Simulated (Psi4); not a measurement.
# Si2NH6Cl (SMILES N[SiH]([SiH3])Cl): B3LYP/6-31G(d) (spherical functions)

Aim: the energy change on altering one bond length of Si2NH6Cl at B3LYP/6-31G* (spherical functions), from 2 runs. 

Program for the calculation: Psi4 1.11.

1 further run of the same task is left out (set aside as unsound or not needed). Runs told in other sessions of the task aren't counted.

**1. The structure to begin with**

Si2NH6Cl has 10 atoms, charge 0, and is taken as a singlet. SMILES: `N[SiH]([SiH3])Cl`. The coordinates come from a PBE0-D4/def2-TZVP relaxation. This is one conformer, not always the lowest.

Bond lengths: N1–Si2 1.706 Å, Si2–Si3 2.336 Å, Si2–Cl4 2.083 Å, N1–H5 1.008 Å, N1–H6 1.008 Å, Si2–H7 1.482 Å, Si3–H8 1.486 Å, Si3–H9 1.489 Å, Si3–H10 1.488 Å. Some angles: N1–Si2–Si3 109.4°, N1–Si2–Cl4 114.5°, Si3–Si2–Cl4 106.1°, N1–Si2–H7 107.1°, Si3–Si2–H7 114.7°, Cl4–Si2–H7 105.1°, Si2–N1–H5 120.5°, Si2–N1–H6 120.3°, Si2–Si3–H8 110.2°, Si2–Si3–H9 108.8°.

**2. The energy at B3LYP/6-31G(d) (spherical functions)**

Contents of input.inp:

```
memory 2.2 GB

molecule {
  0 1
  N     -0.500400     1.640400    -0.476600
  Si    -0.088700     0.024400    -0.834700
  Si     0.678000    -1.030800     1.103600
  Cl    -1.669600    -1.135800    -1.538400
  H     -1.066800     1.857300     0.327900
  H     -0.657600     2.302300    -1.220500
  H      0.889100     0.060000    -1.948200
  H      0.872200    -2.482600     0.855100
  H     -0.336100    -0.853800     2.179500
  H      1.962900    -0.432600     1.555400
  symmetry c1
  no_reorient
  no_com
}

set puream true
set e_convergence 1e-09
set d_convergence 1e-08
set scf_type pk
set dft_radial_points 99
set dft_spherical_points 590

energy_value, wavefunction = energy('b3lyp/6-31G*', return_wfn=True)
oeprop(wavefunction, 'LOWDIN_CHARGES', 'MULLIKEN_CHARGES', 'MAYER_INDICES')
print_variables()
```

Command:

```sh
$ psi4 -n 1 input.inp input.out
```

input.out:

```text
[...]
  Running in c1 symmetry.
[...]
  Nuclear repulsion =  274.285791659090762
[...]
  Multiplicity = 1
[...]
  Nalpha       = 29
  Nbeta        = 29
[...]
    Number of basis functions: 80
[...]
   @RKS iter   1: -1097.34783455240790   -1.86342e-01   9.30037e-03 DIIS/ADIIS
[...]
   @RKS iter  12: -1097.60883934556068    1.13687e-12   1.87851e-09 DIIS
[...]
    Orbital Energies [Eh]
    ---------------------
    Doubly Occupied:
       1A   -101.502560     2A    -66.156985     3A    -66.108347
       4A    -14.325512     5A     -9.437371     6A     -7.197424
       7A     -7.191990     8A     -7.191780     9A     -5.313935
      10A     -5.275847    11A     -3.673772    12A     -3.671449
      13A     -3.670647    14A     -3.633310    15A     -3.633194
      16A     -3.633081    17A     -0.869698    18A     -0.811317
      19A     -0.567939    20A     -0.520402    21A     -0.506394
      22A     -0.420718    23A     -0.384280    24A     -0.356886
      25A     -0.354375    26A     -0.342325    27A     -0.315794
      28A     -0.285483    29A     -0.275376
[...]
  @RKS Final Energy: -1097.60883934556068
   => Energetics <=
    Nuclear Repulsion Energy =            274.2857916590907621
    One-Electron Energy =               -2062.9519755725104915
    Two-Electron Energy =                 755.0405354008298673
    DFT Exchange-Correlation Energy =     -63.9831908329708909
    Empirical Dispersion Energy =           0.0000000000000000
    VV10 Nonlocal Energy =                  0.0000000000000000
    Total Energy =                      -1097.6088393455606820
[...]
 Multipole Moments:
 ------------------------------------------------------------------------------------
     Multipole            Electronic (a.u.)      Nuclear  (a.u.)        Total (a.u.)
 ------------------------------------------------------------------------------------
 L = 1.  Multiply by 2.5417464519 to convert [e a0] to [Debye]
 Dipole X            :         41.6776821          -41.5212514            0.1564307
 Dipole Y            :         41.4189085          -40.5625933            0.8563151
 Dipole Z            :         45.5823861          -45.3065618            0.2758243
 Magnitude           :                                                    0.9131403
[...]
  Mulliken Charges: (a.u.)
   Center  Symbol    Alpha    Beta     Spin     Total
       1     N     3.91896  3.91896  0.00000 -0.83792
       2    SI     6.74325  6.74325  0.00000  0.51350
       3    SI     6.93258  6.93258  0.00000  0.13484
       4    CL     8.63919  8.63919  0.00000 -0.27839
       5     H     0.33068  0.33068  0.00000  0.33865
       6     H     0.32855  0.32855  0.00000  0.34290
       7     H     0.52993  0.52993  0.00000 -0.05986
       8     H     0.52320  0.52320  0.00000 -0.04639
       9     H     0.52667  0.52667  0.00000 -0.05335
      10     H     0.52699  0.52699  0.00000 -0.05398
[...]
```

Run time: 11 s. Hardware: 1 thread of AMD EPYC 9R45 (Zen 5), shared host; peak memory 1.3 GiB.

**3. The distorted shape: energy and gradient at B3LYP/6-31G(d) (spherical functions)**

Contents of clh6nsi2.json:

```json
{
 "schema_name": "qcschema_input",
 "schema_version": 1,
 "molecule": {
  "schema_name": "qcschema_molecule",
  "schema_version": 2,
  "symbols": ["N", "Si", "Si", "Cl", "H", "H", "H", "H", "H", "H"],
  "geometry": [-1.12911325, 4.47167405, -0.66584311, -0.351113, 1.41787663, -1.34255404, 1.09774002, -0.57616238, 2.32030211, -3.33858103, -0.77458362, -2.67235431, -2.19945413, 4.88155564, 0.85444156, -1.4261782, 5.72248377, -2.07161037, 1.4966612, 1.48515088, -3.44676408, 1.64821913, -4.69143408, 1.61590481, -0.81863125, -0.24168085, 4.35345845, 3.52584911, 0.55427179, 3.17408037],
  "molecular_charge": 0,
  "molecular_multiplicity": 1,
  "fix_symmetry": "c1"
 },
 "driver": "gradient",
 "model": {
  "method": "b3lyp",
  "basis": "6-31G*"
 },
 "keywords": {
  "reference": "rks",
  "puream": true,
  "e_convergence": 1e-09,
  "d_convergence": 1e-08,
  "scf_type": "pk",
  "dft_radial_points": 99,
  "dft_spherical_points": 590
 }
}
```

Command:

```sh
$ psi4 --qcschema clh6nsi2.json -n 1 --memory 2200MB
```

stdout:

```text
[...]
  Running in c1 symmetry.
[...]
  Nuclear repulsion =  271.850120522503175
[...]
  Multiplicity = 1
[...]
  Nalpha       = 29
  Nbeta        = 29
[...]
    Number of basis functions: 80
[...]
   @RKS iter   1: -1097.25656070121659   -2.26872e-01   9.45488e-03 DIIS/ADIIS
[...]
   @RKS iter  12: -1097.53714615470722   -5.45697e-12   4.81800e-09 DIIS
[...]
  @RKS Final Energy: -1097.53714615470722
   => Energetics <=
    Nuclear Repulsion Energy =            271.8501205225031754
    One-Electron Energy =               -2057.5634833587350840
    Two-Electron Energy =                 752.0620065282671476
    DFT Exchange-Correlation Energy =     -63.8857898467423837
    Empirical Dispersion Energy =           0.0000000000000000
    VV10 Nonlocal Energy =                  0.0000000000000000
    Total Energy =                      -1097.5371461547072158
[...]
 Multipole Moments:
 ------------------------------------------------------------------------------------
     Multipole            Electronic (a.u.)      Nuclear  (a.u.)        Total (a.u.)
 ------------------------------------------------------------------------------------
 L = 1.  Multiply by 2.5417464519 to convert [e a0] to [Debye]
 Dipole X            :         -5.1531336            5.2107493            0.0576156
 Dipole Y            :         -1.3977348            2.6888555            1.2911207
 Dipole Z            :         -4.8554464            5.1351342            0.2796877
 Magnitude           :                                                    1.3223228
[...]
  -Total Gradient:
     Atom            X                  Y                   Z
    ------   -----------------  -----------------  -----------------
       1       -0.002150342774    -0.003868930430    -0.003874522163
       2       -0.006188184790     0.007588334996     0.004622068298
       3       -0.007395771824     0.050543815526     0.008914295647
       4        0.006987870854     0.004281362018     0.003403973379
       5        0.003213533794    -0.001666009994    -0.003955652219
       6        0.000379010086    -0.003570721451     0.004069720904
       7       -0.000546368178    -0.000336187593    -0.000781867611
       8        0.007605829012    -0.059773623675    -0.010750414922
       9       -0.000679043915     0.003522990957    -0.000886282311
      10       -0.001220701611     0.003276662230    -0.000762269710
[...]
```

Wall time 14 s (1 thread of AMD EPYC 9R45 (Zen 5), shared host); peak memory 1.3 GiB.

**4. What came out**

Level: B3LYP/6-31G* (spherical functions).

```
                                                          quantity           value
                                         first shape: total energy  -1097.60884 Eh
                                        first shape: dipole moment          2.32 D
                                          first shape: HOMO energy        -7.49 eV
                                          first shape: LUMO energy         0.03 eV
                                        first shape: HOMO–LUMO gap         7.52 eV
                                     distorted shape: total energy  -1097.53715 Eh
                                    distorted shape: dipole moment          3.36 D
                                      distorted shape: HOMO energy        -7.49 eV
                                      distorted shape: LUMO energy        -1.74 eV
                                    distorted shape: HOMO–LUMO gap         5.75 eV
                         distorted shape: largest force on an atom      3.147 eV/Å
energy change with the Si3–H8 bond stretched from 1.486 to 2.228 Å        1.951 eV
```

In words: With the Si3–H8 bond stretched from 1.486 to 2.228 Å the energy rises by 1.95 eV (188 kJ/mol). The first shape isn't relaxed at this level, so the change isn't measured from a minimum. Mulliken charges (first shape) run from -0.84 on N1 to +0.51 on Si2; they depend strongly on the basis.
